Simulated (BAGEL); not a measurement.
# singlet SnSiH4OF+, step by step

We compute the energy (singlet SnSiH4OF+, HF/x2c-SVPall), then a single-point energy (doublet SnSiH4OF, NEVPT2(3,3)/x2c-SVPall) of FH4OSiSn. 

Program for the calculation: BAGEL 1.2.2.

### 1 Starting point

The species is SnSiH4OF+ (8 atoms), meant as a singlet with charge +1. As SMILES of the parent species, `[F][SnH][O][SiH3]`. The Si4–H7 distance was set to 2.378 Å, away from the relaxed value. That shape belongs to the parent species and isn't relaxed for this state. At this shape a bond of the SMILES string is far longer than usual.

Bond lengths: F1–Sn2 1.929 Å, Sn2–O3 1.951 Å, O3–Si4 1.640 Å, Sn2–H5 1.742 Å, Si4–H6 1.486 Å, Si4–H8 1.489 Å. Angles: F1–Sn2–O3 102.1°, Sn2–O3–Si4 137.7°, F1–Sn2–H5 106.1°, O3–Sn2–H5 105.6°, O3–Si4–H6 108.6°, O3–Si4–H8 111.0°, H6–Si4–H8 108.8°. A long bond or contact: Si4–H7 2.378 Å.

### 2 A single-point energy at HF/x2c-SVPall (DKH2, density fitting with AutoAux) (run 1)

Input file input.json:

```json
{ "bagel": [

{
  "title": "molecule",
  "basis": "x2c-svpall.json",
  "df_basis": "x2c-svpall-autoaux.json",
  "angstrom": true,
  "dkh": true,
  "geometry": [
    { "atom": "F", "xyz": [   -0.922738,    2.258831,    0.800292 ] },
    { "atom": "Sn", "xyz": [    0.263862,    2.401631,   -0.713508 ] },
    { "atom": "O", "xyz": [    0.894562,    0.566431,   -0.914408 ] },
    { "atom": "Si", "xyz": [    1.398362,   -0.655569,    0.056892 ] },
    { "atom": "H", "xyz": [   -0.751138,    2.703431,   -2.097108 ] },
    { "atom": "H", "xyz": [    2.413662,   -1.454969,   -0.676708 ] },
    { "atom": "H", "xyz": [   -0.427200,   -2.061300,    0.643600 ] },
    { "atom": "H", "xyz": [    2.014862,   -0.125769,    1.304992 ] }
  ]
},
{
  "title": "hf",
  "charge": 1
},
{
  "title": "print",
  "file": "orbitals.molden",
  "orbitals": true
}

]}
```

The basis set x2c-SVPall is read from a file made from the Basis Set Exchange's data (not shown).

Launch:

```
$ BAGEL_NUM_THREADS=1 BAGEL input.json > input.out
```

What it wrote:

```text
* using 1 threads per process

  ===============================================================
  ===============================================================

  *** Geometry ***

  { "atom" : "F", "xyz" : [     -1.743722,      4.268572,      1.512333 ] },
  { "atom" : "Sn", "xyz" : [      0.498627,      4.538425,     -1.348335 ] },
  { "atom" : "O", "xyz" : [      1.690477,      1.070399,     -1.727981 ] },
  { "atom" : "Si", "xyz" : [      2.642521,     -1.238846,      0.107510 ] },
  { "atom" : "H", "xyz" : [     -1.419445,      5.108744,     -3.962960 ] },
  { "atom" : "H", "xyz" : [      4.561160,     -2.749493,     -1.278793 ] },
  { "atom" : "H", "xyz" : [     -0.807291,     -3.895292,      1.216228 ] },
  { "atom" : "H", "xyz" : [      3.807537,     -0.237669,      2.466077 ] },

  Number of auxiliary basis functions:      828

  Since a DF basis is specified, we compute 2- and 3-index integrals:
    o Being stored without compression. Storage requirement is 0.069 GB

  Number of basis functions:      102
  Number of electrons      :       85

    * METHOD: MOLECULE                             0.77

  *** RHF ***

  === Nuclear Repulsion ===
   469.2568742966

      * DIIS with orbital gradients will be used.

  === RHF iteration (x2c-svpall.json) ===
      0      -6636.81935470          0.01815183           0.40
      1      -6636.93898839          0.01658770           0.39
      2      -6637.14302316          0.00118576           0.38
      3      -6637.14529430          0.00062628           0.37
      4      -6637.14571170          0.00021387           0.37
      5      -6637.14579386          0.00007904           0.37
      6      -6637.14581164          0.00003409           0.38
      7      -6637.14581597          0.00000831           0.37
      8      -6637.14581619          0.00000362           0.38
      9      -6637.14581621          0.00000224           0.38
     10      -6637.14581623          0.00000067           0.40
     11      -6637.14581623          0.00000034           0.39
     12      -6637.14581623          0.00000012           0.38
     13      -6637.14581623          0.00000005           0.38
     14      -6637.14581623          0.00000002           0.38
     15      -6637.14581623          0.00000001           0.36
    * SCF iteration converged.

    * Permanent dipole moment:
           (   -1.121291,    -1.987983,     1.088828) a.u.

    * METHOD: HF                                   6.93

    * METHOD: PRINT                                0.03

  ===============================================================
```

It took 8.1 s on 1 thread of Arm Neoverse V1, shared host; peak memory 0.28 GiB.

### 3 Doublet neutral SnSiH4OF: a single-point energy at NEVPT2(3,3)/x2c-SVPall (DKH2, density fitting with AutoAux) (run 2)

Input file input.json:

```json
{ "bagel" : [

{
  "title" : "molecule",
  "basis" : "x2c-svpall.json",
  "df_basis" : "x2c-svpall-autoaux.json",
  "angstrom" : "true",
  "dkh" : "true",
  "geometry" : [
    { "atom" : "F", "xyz" : [      -0.922738,       2.258831,       0.800292 ] },
    { "atom" : "Sn", "xyz" : [       0.263862,       2.401631,      -0.713508 ] },
    { "atom" : "O", "xyz" : [       0.894562,       0.566431,      -0.914408 ] },
    { "atom" : "Si", "xyz" : [       1.398362,      -0.655569,       0.056892 ] },
    { "atom" : "H", "xyz" : [      -0.751138,       2.703431,      -2.097108 ] },
    { "atom" : "H", "xyz" : [       2.413662,      -1.454969,      -0.676708 ] },
    { "atom" : "H", "xyz" : [      -0.427200,      -2.061300,       0.643600 ] },
    { "atom" : "H", "xyz" : [       2.014862,      -0.125769,       1.304992 ] }
  ]
},

{ "title" : "hf", "charge" : 1 },

{ "title" : "casscf", "nstate" : 1, "nact" : 3, "nclosed" : 41, "nspin" : 1, "active" : [42, 43, 46], "maxiter" : 200, "natocc" : "true" },

{
  "title" : "nevpt2",
  "nstate" : 1,
  "nact" : 3,
  "nclosed" : 41,
  "nspin" : 1,
  "active" : [42, 43, 46],
  "maxiter" : 200,
  "natocc" : "true",
  "ncore" : 25
},

{ "title" : "print", "file" : "orbitals.molden", "orbitals" : "true" }

]}
```

The basis set x2c-SVPall is read from a file made from the Basis Set Exchange's data (not shown).

Launch:

```
$ BAGEL_NUM_THREADS=1 BAGEL input.json > input.out
```

What it wrote:

```text
* using 1 threads per process

  ===============================================================
  ===============================================================

  *** Geometry ***

  { "atom" : "F", "xyz" : [     -1.743722,      4.268572,      1.512333 ] },
  { "atom" : "Sn", "xyz" : [      0.498627,      4.538425,     -1.348335 ] },
  { "atom" : "O", "xyz" : [      1.690477,      1.070399,     -1.727981 ] },
  { "atom" : "Si", "xyz" : [      2.642521,     -1.238846,      0.107510 ] },
  { "atom" : "H", "xyz" : [     -1.419445,      5.108744,     -3.962960 ] },
  { "atom" : "H", "xyz" : [      4.561160,     -2.749493,     -1.278793 ] },
  { "atom" : "H", "xyz" : [     -0.807291,     -3.895292,      1.216228 ] },
  { "atom" : "H", "xyz" : [      3.807537,     -0.237669,      2.466077 ] },

  Number of auxiliary basis functions:      828

  Since a DF basis is specified, we compute 2- and 3-index integrals:
    o Being stored without compression. Storage requirement is 0.069 GB

  Number of basis functions:      102
  Number of electrons      :       85

    * METHOD: MOLECULE                             0.77

  *** RHF ***

  === Nuclear Repulsion ===
   469.2568742966

      * DIIS with orbital gradients will be used.

  === RHF iteration (x2c-svpall.json) ===
      0      -6636.81935470          0.01815183           0.38
      1      -6636.93898839          0.01658770           0.36
      2      -6637.14302316          0.00118576           0.36
      3      -6637.14529430          0.00062628           0.36
      4      -6637.14571170          0.00021387           0.36
      5      -6637.14579386          0.00007904           0.36
      6      -6637.14581164          0.00003409           0.38
      7      -6637.14581597          0.00000831           0.40
      8      -6637.14581619          0.00000362           0.38
      9      -6637.14581621          0.00000224           0.38
     10      -6637.14581623          0.00000067           0.38
     11      -6637.14581623          0.00000034           0.39
     12      -6637.14581623          0.00000012           0.38
     13      -6637.14581623          0.00000005           0.38
     14      -6637.14581623          0.00000002           0.37
     15      -6637.14581623          0.00000001           0.38
    * SCF iteration converged.

    * Permanent dipole moment:
           (   -1.121291,    -1.987983,     1.088828) a.u.

    * METHOD: HF                                   6.83

  ---------------------------
      CASSCF calculation
  ---------------------------

    ==== Active orbitals : =====
         Orbital 42
         Orbital 43
         Orbital 46
    ============================

    * nstate   :      1
    * nclosed  :     41
    * nact     :      3
    * nvirt    :     58
  === CASSCF iteration (x2c-svpall.json) ===

    * Using the second-order algorithm

      0  0     -6637.48708284     7.78e-03      0.09

      1  0     -6637.53138146     8.45e-04      1.62

      2  0     -6637.53252752     1.41e-04      1.69

      3  0     -6637.53254685     4.07e-05      1.74

      4  0     -6637.53254824     1.13e-05      1.66

      5  0     -6637.53254834     3.11e-06      1.67

      6  0     -6637.53254835     8.51e-07      1.65

      7  0     -6637.53254835     2.33e-07      1.66

      8  0     -6637.53254835     6.38e-08      1.50

      9  0     -6637.53254835     1.74e-08      1.48

     10  0     -6637.53254835     4.78e-09      1.38

    * Second-order optimization converged. *

     guess   0:   closed 1..                  open .1.

  === FCI iteration ===

      0  0     -6637.49333859     4.76e-02      0.00
      1  0     -6637.53197099     5.15e-03      0.00
      2  0     -6637.53254264     6.15e-04      0.00
      3  0     -6637.53254816     7.61e-05      0.00
      4  0     -6637.53254835     1.31e-05      0.00
      5  0     -6637.53254835     2.77e-06      0.00
      6  0     -6637.53254835     6.81e-07      0.00
      7  0 *   -6637.53254835     1.11e-15      0.00

     * ci vector, state   0, <S^2> = 0.7500
       2a.    -0.9641362052
       .a2    -0.2643625511

    * METHOD: CASSCF                              17.17

    * freezing 25 orbitals

  === DF-NEVPT2 calculation ===

    * 3-index integral transformation done
    * assembly done

      NEVPT2 correlation energy:   -0.5842047070      0.33

          (+0)     -0.4823187070
          (+0)'    -0.0363365911
          (+1)     -0.0233003790
          (+1)'    -0.0058517101
          (+2)     -0.0003533779
          (-1)     -0.0296138211
          (-1)'    -0.0027912993
          (-2)     -0.0036388215

      NEVPT2 total energy:       -6638.1167530574

    * METHOD: NEVPT2                               0.89

    * METHOD: PRINT                                0.03

  ===============================================================
```

It took 26 s on 1 thread of Arm Neoverse V1, shared host; peak memory 0.3 GiB.

### 4 Outcome

```
                              quantity           value
    run 1, HF/x2c-SVPall: total energy  -6637.14582 Eh
     run 1, HF/x2c-SVPall: HOMO energy       -13.35 eV
     run 1, HF/x2c-SVPall: LUMO energy        -8.73 eV
   run 1, HF/x2c-SVPall: HOMO–LUMO gap         4.62 eV
doublet neutral SnSiH4OF: total energy  -6638.11675 Eh
```
